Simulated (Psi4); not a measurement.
# CH4ClGeO (SMILES [CH3][Ge]([OH])[Cl]): UB3LYP/6-31G(d) (Cartesian functions)

Aim: the energy change on altering one bond length of CH4ClGeO at UB3LYP/6-31G* (Cartesian functions), from 2 runs. 

Program for the calculation: Psi4 1.11.

2 further runs of the same task are left out: 2 set aside as unsound or not needed.

### 1 The system as given

The species is CH4ClGeO (8 atoms), meant as a doublet with charge 0. SMILES: `[CH3][Ge]([OH])[Cl]`. The shape is that of a PBE0-D4/def2-TZVP optimisation. This is one conformer, not always the lowest.

Bond lengths: C1–Ge2 1.958 Å, Ge2–O3 1.780 Å, Ge2–Cl4 2.184 Å, C1–H5 1.090 Å, C1–H6 1.092 Å, C1–H7 1.089 Å, O3–H8 0.961 Å. Angles: C1–Ge2–O3 104.8°, C1–Ge2–Cl4 109.0°, O3–Ge2–Cl4 106.9°, Ge2–C1–H5 109.2°, Ge2–C1–H6 107.2°, Ge2–C1–H7 109.9°, Ge2–O3–H8 113.2°, H5–C1–H6 110.0°, H5–C1–H7 110.2°, H6–C1–H7 110.2°.

### 2 The energy at UB3LYP/6-31G(d) (Cartesian functions)

File input.inp:

```
memory 1.6 GB

molecule m {
  0 2
  C
  Ge 1 1.958491
  O 2 1.779622 1 104.76059
  Cl 2 2.18426 3 106.92189 1 115.56571
  H 1 1.089691 2 109.18388 3 -62.43092
  H 1 1.091562 5 110.03044 2 -117.36541
  H 1 1.088647 5 110.24031 6 -121.80775
  H 3 0.961049 2 113.17139 1 -160.4348
  units angstrom
  symmetry c1
}

set globals {
  reference uks
  puream false
  e_convergence 1e-09
  d_convergence 1e-08
  scf_type pk
  dft_radial_points 99
  dft_spherical_points 590
  maxiter 100
}

energy_value, wavefunction = energy("b3lyp/6-31G*", return_wfn=True)
oeprop(wavefunction, "QUADRUPOLE", "MULLIKEN_CHARGES", "LOWDIN_CHARGES")
```

Run with:

```
$ psi4 -i input.inp -o input.out -n 1
```

input.out:

```text
[...]
  Running in c1 symmetry.
[...]
  Nuclear repulsion =  363.285780138025075
[...]
  Multiplicity = 2
[...]
  Nalpha       = 34
  Nbeta        = 33
[...]
    Number of basis functions: 92
[...]
   @UKS iter   1: -2651.05970213583578   -2.00332e+00   3.23909e-02 DIIS/ADIIS
[...]
   @UKS iter  14: -2652.73887597858175   -8.18545e-12   8.59543e-09 DIIS
[...]
   @S^2 Observed:                7.521944538E-01
[...]
  @UKS Final Energy: -2652.73887597858175
   => Energetics <=
    Nuclear Repulsion Energy =            363.2857801380250748
    One-Electron Energy =               -4411.0067417969921735
    Two-Electron Energy =                1493.8975125468496117
    DFT Exchange-Correlation Energy =     -98.9154268664642160
    Empirical Dispersion Energy =           0.0000000000000000
    VV10 Nonlocal Energy =                  0.0000000000000000
    Total Energy =                      -2652.7388759785817456
[...]
 Multipole Moments:
 ------------------------------------------------------------------------------------
     Multipole            Electronic (a.u.)      Nuclear  (a.u.)        Total (a.u.)
 ------------------------------------------------------------------------------------
 L = 1.  Multiply by 2.5417464519 to convert [e a0] to [Debye]
 Dipole X            :          2.1659592           -1.6435446            0.5224146
 Dipole Y            :          2.4554208           -2.5595423           -0.1041215
 Dipole Z            :          5.4463850           -5.7336452           -0.2872601
 Magnitude           :                                                    0.6052080
 L = 2.  Multiply by 1.3450342976 to convert [e a0^2] to [Debye ang]
 Quadrupole XX       :       -198.8790283          165.9564712          -32.9225571
 Quadrupole XY       :         98.7561196          -96.8641791            1.8919405
[...]
  Mulliken Charges: (a.u.)
   Center  Symbol    Alpha    Beta     Spin     Total
       1     C     3.36190  3.20579  0.15612 -0.56769
       2    GE    16.08572 15.44797  0.63775  0.46632
       3     O     4.39098  4.27136  0.11963 -0.66234
       4    CL     8.66326  8.57178  0.09148 -0.23504
       5     H     0.40145  0.40818 -0.00673  0.19038
       6     H     0.40723  0.39358  0.01366  0.19919
       7     H     0.40215  0.40887 -0.00672  0.18898
       8     H     0.28730  0.29249 -0.00519  0.42021
   Total alpha = 34.00000, Total beta = 33.00000, Total charge =  0.00000
[...]
```

Run time: 21 s. Hardware: 1 thread of Intel Xeon 6975P-C (Granite Rapids), shared host; peak memory 0.82 GiB.

### 3 The distorted shape: energy and forces at UB3LYP/6-31G(d) (Cartesian functions)

File run.py:

```python
import psi4

psi4.set_memory(1600000000)
psi4.set_num_threads(1)
psi4.set_output_file('ch4clgeo.out', False)

m = psi4.geometry("""
0 2
C     -0.342823     1.520425    -0.228087
Ge    -1.074323    -0.268175     0.090513
O      0.714600    -1.504600     0.880000
Cl    -1.659923    -1.146775    -1.821587
H      0.006677     1.937725     0.715913
H      0.494077     1.407925    -0.919787
H     -1.107623     2.161525    -0.663087
H      0.584600    -2.453200     0.797100
symmetry c1
no_reorient
no_com
""")

psi4.set_options({
    'reference': 'uks',
    'puream': False,
    'e_convergence': 1e-09,
    'd_convergence': 1e-08,
    'scf_type': 'pk',
    'dft_radial_points': 99,
    'dft_spherical_points': 590,
    'maxiter': 100,
})

e_tot, wfn = psi4.gradient('b3lyp/6-31G*', return_wfn=True)
psi4.oeprop(wfn, 'WIBERG_LOWDIN_INDICES', 'LOWDIN_CHARGES', 'DIPOLE', title='B3LYP')
print('gradient / Eh bohr^-1')
print(e_tot.np.round(6))
print(f'energy = {wfn.energy():.10f} Eh')
```

Run with:

```
$ python run.py
```

ch4clgeo.out:

```text
[...]
  Running in c1 symmetry.
[...]
  Nuclear repulsion =  339.881612283033803
[...]
  Multiplicity = 2
[...]
  Nalpha       = 34
  Nbeta        = 33
[...]
    Number of basis functions: 92
[...]
   @UKS iter   1: -2650.87317563328133   -2.20686e+00   3.27142e-02 ADIIS/DIIS
[...]
   @UKS iter  20: -2652.69115477193145   -6.82121e-12   4.18398e-09 DIIS
[...]
   @S^2 Observed:                7.639474175E-01
[...]
  @UKS Final Energy: -2652.69115477193145
   => Energetics <=
    Nuclear Repulsion Energy =            339.8816122830338031
    One-Electron Energy =               -4363.8909789933059074
    Two-Electron Energy =                1470.1476694809284709
    DFT Exchange-Correlation Energy =     -98.8294575425878463
    Empirical Dispersion Energy =           0.0000000000000000
    VV10 Nonlocal Energy =                  0.0000000000000000
    Total Energy =                      -2652.6911547719314513
[...]
  -Total Gradient:
     Atom            X                  Y                   Z
    ------   -----------------  -----------------  -----------------
       1       -0.006804742321    -0.005143405815     0.003075147299
       2       -0.039358226516     0.043896512960    -0.032137899876
       3        0.033833788880    -0.048418621429     0.014837178929
       4        0.001585958821     0.000784328911     0.008292387398
       5       -0.000454353666    -0.000070649427    -0.001850217958
       6       -0.001386344674    -0.001161488852     0.001453506155
       7        0.002603882486    -0.001034641136     0.001580514227
       8        0.009979368355     0.011136129288     0.004736708548
[...]
 Multipole Moments:
 ------------------------------------------------------------------------------------
     Multipole            Electronic (a.u.)      Nuclear  (a.u.)        Total (a.u.)
 ------------------------------------------------------------------------------------
 L = 1.  Multiply by 2.5417464519 to convert [e a0] to [Debye]
 Dipole X            :        111.0854087         -111.4171828           -0.3317740
 Dipole Y            :         53.5535049          -52.7933733            0.7601316
 Dipole Z            :         42.6066295          -42.4601543            0.1464752
 Magnitude           :                                                    0.8422168
[...]
```

The script printed:

```text
gradient / Eh bohr^-1
[[-6.8050e-03 -5.1430e-03  3.0750e-03]
 [-3.9358e-02  4.3897e-02 -3.2138e-02]
 [ 3.3834e-02 -4.8419e-02  1.4837e-02]
 [ 1.5860e-03  7.8400e-04  8.2920e-03]
 [-4.5400e-04 -7.1000e-05 -1.8500e-03]
 [-1.3860e-03 -1.1610e-03  1.4540e-03]
 [ 2.6040e-03 -1.0350e-03  1.5810e-03]
 [ 9.9790e-03  1.1136e-02  4.7370e-03]]
energy = -2652.6911547719 Eh
```

It took 32 s on 1 thread of Intel Xeon 6975P-C (Granite Rapids), shared host; peak memory 0.78 GiB.

### 4 Summary of results

Level: UB3LYP/6-31G* (Cartesian functions).

| quantity | value |
| --- | --- |
| first shape: total energy | -2652.73888 Eh |
| first shape: dipole moment | 1.54 D |
| first shape: HOMO energy (highest over α and β) | -5.92 eV |
| first shape: LUMO energy (lowest over α and β) | -3.36 eV |
| first shape: ⟨S²⟩ | 0.752 |
| distorted shape: total energy | -2652.69115 Eh |
| distorted shape: dipole moment | 2.14 D |
| distorted shape: HOMO energy (highest over α and β) | -6.53 eV |
| distorted shape: LUMO energy (lowest over α and β) | -4.05 eV |
| distorted shape: ⟨S²⟩ | 0.764 |
| distorted shape: largest force on an atom | 3.453 eV/Å |
| energy change with the Ge2–O3 bond stretched from 1.780 to 2.313 Å | 1.299 eV |

What this shows: With the Ge2–O3 bond stretched from 1.780 to 2.313 Å the energy rises by 1.30 eV (30 kcal/mol). The first shape isn't relaxed at this level, so the change isn't measured from a minimum.
